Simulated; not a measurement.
# Ba3Zn2H3: from a guess to a relaxed structure, part 3 of 3

Where does this trial cell of Ba3Zn2H3 go when cell and atoms are let free?

DFT PBE, scalar-relativistic, plane waves, PAW. The steps go on from the part before.

## 4. Final relaxation

The end of the coarse run is made exact in the group found at a tolerance of 0.06 Å and reduced to its primitive cell.

Contents of input.yaml:

```yaml
crystal:
  lattice:
    - [6.152099334, 0.0, 0.0]
    - [0.0, 6.152099334, 0.0]
    - [0.0, 0.0, 6.152099334]
  atoms:
    - { symbol: Ba, position: [0.0, 0.5, 0.5] }
    - { symbol: Ba, position: [0.5, 0.0, 0.5] }
    - { symbol: Ba, position: [0.5, 0.5, 0.0] }
    - { symbol: Zn, position: [0.5, 0.5, 0.5] }
    - { symbol: Zn, position: [0.0, 0.0, 0.0] }
    - { symbol: H, position: [0.5, 0.0, 0.0] }
    - { symbol: H, position: [0.0, 0.5, 0.0] }
    - { symbol: H, position: [0.0, 0.0, 0.5] }
basis:
  ecutwfc: 420
kpoints:
  mp_grid: { grid: [6, 6, 6] }
hamiltonian:
  xc: pbe
scf:
  occupations: { method: gaussian, width: 0.1 }
output:
  forces: true
  stress: true
  eigenvalues: true
  write_density: true
  write_potential: true
  elf: true
  volumetric_format: npy
relax:
  adjacent_minimum: "off"
  f_tol: 0.01
  max_steps: 80
  cell: { stress_tol: 0.05 }
```

Launch:

```console
$ dft run input.yaml --threads 1 --pin off --max-ram 2560MiB --backend cpu --events-out ev --progress --plain --runs-dir out
```

What it wrote (excerpt; [...] marks lines left out):

```text
Warning: RAYON_NUM_THREADS=1 ignored (pool sized by the plan → 1); use --threads N
[...]
Pseudopotentials: kind: paw
Pseudopotential: Ba, paw, valence charge 10, recommended cutoff 420 eV (normal), Ba.paw
Pseudopotential: Zn, paw, valence charge 12, recommended cutoff 420 eV (normal), Zn.paw
Pseudopotential: H, paw, valence charge 1, recommended cutoff 420 eV (normal), H.paw
Functional definition: PBE
[...]
Crystal: 8 atoms, lattice volume = 232.847 Å³
[...]
  cell:  # Å, volume = 232.8467 Å³
    - [6.152099334, 0.0, 0.0]
    - [0.0, 6.152099334, 0.0]
    - [0.0, 0.0, 6.152099334]
  atoms:
    - { symbol: Ba, position: [0.0, 0.5, 0.5] }
    - { symbol: Ba, position: [0.5, 0.0, 0.5] }
    - { symbol: Ba, position: [0.5, 0.5, 0.0] }
    - { symbol: Zn, position: [0.5, 0.5, 0.5] }
    - { symbol: Zn, position: [0.0, 0.0, 0.0] }
    - { symbol: H, position: [0.5, 0.0, 0.0] }
    - { symbol: H, position: [0.0, 0.5, 0.0] }
    - { symbol: H, position: [0.0, 0.0, 0.5] }
```

Run time: 14 s. Hardware: 1 thread of Intel Xeon Platinum 8488C (Sapphire Rapids), shared host; peak memory 0.6 GiB.

The steps of the relaxation:

```csv
step,energy from step 1 (eV/cell),largest force component (eV/Å),pressure (GPa),volume (Å³)
1,0.0000,0.0000,-0.04,232.85
2,0.0000,0.0000,-0.04,232.85
```

Step 1 is the start. Step 2 repeats the geometry before it on a plane-wave basis chosen anew for that cell, so its energy need not be comparable with the rows above.

|  | before | after | change |
| --- | --- | --- | --- |
| a (Å) | 6.152 | 6.152 | 0.0 % |
| b (Å) | 6.152 | 6.152 | 0.0 % |
| c (Å) | 6.152 | 6.152 | 0.0 % |
| volume (Å³/atom) | 29.11 | 29.11 | 0.0 % |
| shortest distance (Å) | 3.076 | 3.076 | 0.0 % |
| space group (0.01 Å) | Pm-3m | Pm-3m | same |

Forces and stress were held to the start's 48 operations: a distortion of lower symmetry was not tested.

Density in a lattice plane of the grid's cell (edges 6.15 and 6.15 Å, at 0.000 of the third edge), which holds Ba and Zn and H.

Ten even steps from ' ' (0.02 e/Å³) to '@' (45.78 e/Å³):
```
--::                                          ::
                                                
                                                
                                                
                                                
                                                
                                                
                                                
                                                
                                                
                                                
                                                
                                                
                                                
                                                
                                                
                                                
                                                
--::                                          ::
@@++..                                      ..++
```
Columns run along the first of these edges and rows up along the second, over one cell in 24 and 20 even steps from the bottom left corner. Atoms in the plane (fractional): Ba at (0.50, 0.50), Zn at (0.00, 0.00), H at (0.50, 0.00), H at (0.00, 0.50).

ELF in the same plane.

Ten even steps from ' ' (0.00) to '@' (1.00):
```
      ::::::....++@@@@@@@@@@@@@@++....::::::    
  ..::::::::....==%%@@@@@@@@@@%%==....::::::::..
::::::::--::....::++####%%####++::....::--::::::
::::::::::..      ..............      ..::::::::
..........            ......            ........
::::::....      ..::==++**++==::..      ....::::
####**++::    ..==##%%%%%%%%%%##==..    ::++**##
@@@@@@%%==..  --##%%%%######%%%%##--  ..==%%@@@@
@@@@@@@@++....==%%%%##::  ::##%%%%==....++@@@@@@
@@@@@@@@**....++%%%%++      ++%%%%++....**@@@@@@
@@@@@@@@++....==%%%%##::  ::##%%%%==....++@@@@@@
@@@@@@%%==..  --##%%%%######%%%%##--  ..==%%@@@@
####**++::    ..==##%%%%%%%%%%##==..    ::++**##
::::::....      ..::==++**++==::..      ....::::
..........            ......            ........
::::::::::..      ..............      ..::::::::
::::::::--::....::++####%%####++::....::--::::::
  ..::::::::....==%%@@@@@@@@@@%%==....::::::::..
      ::::::....++@@@@@@@@@@@@@@++....::::::    
      ..::::....++@@@@@@@@@@@@@@++....::::..    
```
Columns run along the first of these edges and rows up along the second, over one cell in 24 and 20 even steps from the bottom left corner. Atoms in the plane (fractional): Ba at (0.50, 0.50), Zn at (0.00, 0.00), H at (0.50, 0.00), H at (0.00, 0.50).

Both are smooth fields of the valence electrons: close to the nuclei they are not physical.

The highest ELF values outside the cores: 1.00 at H; 0.53 beside Zn, off the lines to its neighbours, 1.5 Å from Zn.

## 5. Changing settings: occupations.method methfessel_paxton, occupations.width 0.005

input.yaml, as its differences from that of step 4:

```diff
@@ -21,15 +21,6 @@
 scf:
-  occupations: { method: gaussian, width: 0.1 }
+  occupations: { method: methfessel_paxton, width: 0.005 }
 output:
   forces: true
+  eigenvalues: true
   stress: true
-  eigenvalues: true
-  write_density: true
-  write_potential: true
-  elf: true
-  volumetric_format: npy
-relax:
-  adjacent_minimum: "off"
-  f_tol: 0.01
-  max_steps: 80
-  cell: { stress_tol: 0.05 }
```

Launch:

```console
$ dft run input.yaml --threads 1 --pin off --max-ram 2560MiB --backend cpu --events-out ev --progress --plain --runs-dir out
```

What it wrote (excerpt; [...] marks lines left out):

```text
Warning: RAYON_NUM_THREADS=1 ignored (pool sized by the plan → 1); use --threads N
[...]
[... 5 set-up lines as earlier in the session ...]
[...]
Crystal: 8 atoms, lattice volume = 232.847 Å³
[...]
  atom   5  Zn    -0.00000000    -0.00000000    -0.00000000
  atom   6  H     -0.00000000    -0.00000000     0.00000000
  atom   7  H      0.00000000     0.00000000     0.00000000
  atom   8  H      0.00000000     0.00000000     0.00000000
[...]
--- Stress (GPa, compression-positive) ---
       -0.036519       0.000000       0.000000
        0.000000      -0.036519       0.000000
        0.000000       0.000000      -0.036519
  P = ⅓ Tr σ = -0.0365 GPa (-0.365 kbar)
--- Band table (eV; the first three rows and the last of 20) ---
[...]
```

It took 6.4 s on 1 thread of Intel Xeon Platinum 8488C (Sapphire Rapids), shared host; peak memory 0.57 GiB.

```
    run     ending        energy change  pressure (GPa)  gap (eV)  force (eV/Å)  cycles   time
 step 4  converged                    0             0.0      0.00          0.00       -   14 s
variant  converged  +0.5 meV/atom (σ→0)             0.0      0.00          0.00       8  6.4 s
```

Changing the smearing hardly moves the energy: +0.5 meV/atom.

## 6. What came out

What follows sums up all 3 parts. Changes of volume or cell count from the first structure of part 1.

```
                                                              quantity                                                                      value
                                symmetry at the end (tolerance 0.05 Å)                                                space group Pm-3m (No. 221)
                                                     conventional cell  a = 6.152 Å, b = 6.152 Å, c = 6.152 Å, α = 90.00°, β = 90.00°, γ = 90.00°
                                                                volume                                                              29.11 Å³/atom
energy over the elements (uncorrected; H, N, O, F and Cl as molecules)                                                              +0.06 eV/atom
                                                       gap on the mesh                                                               none (metal)
```

In words: The space group Pm-3m (No. 221) is kept, and the volume per atom grows by 26.8 % from the first guess. The formation energy is positive, so the separate elements lie lower. No finished test with a distortion of lower symmetry is shown, so the end may be a saddle point.
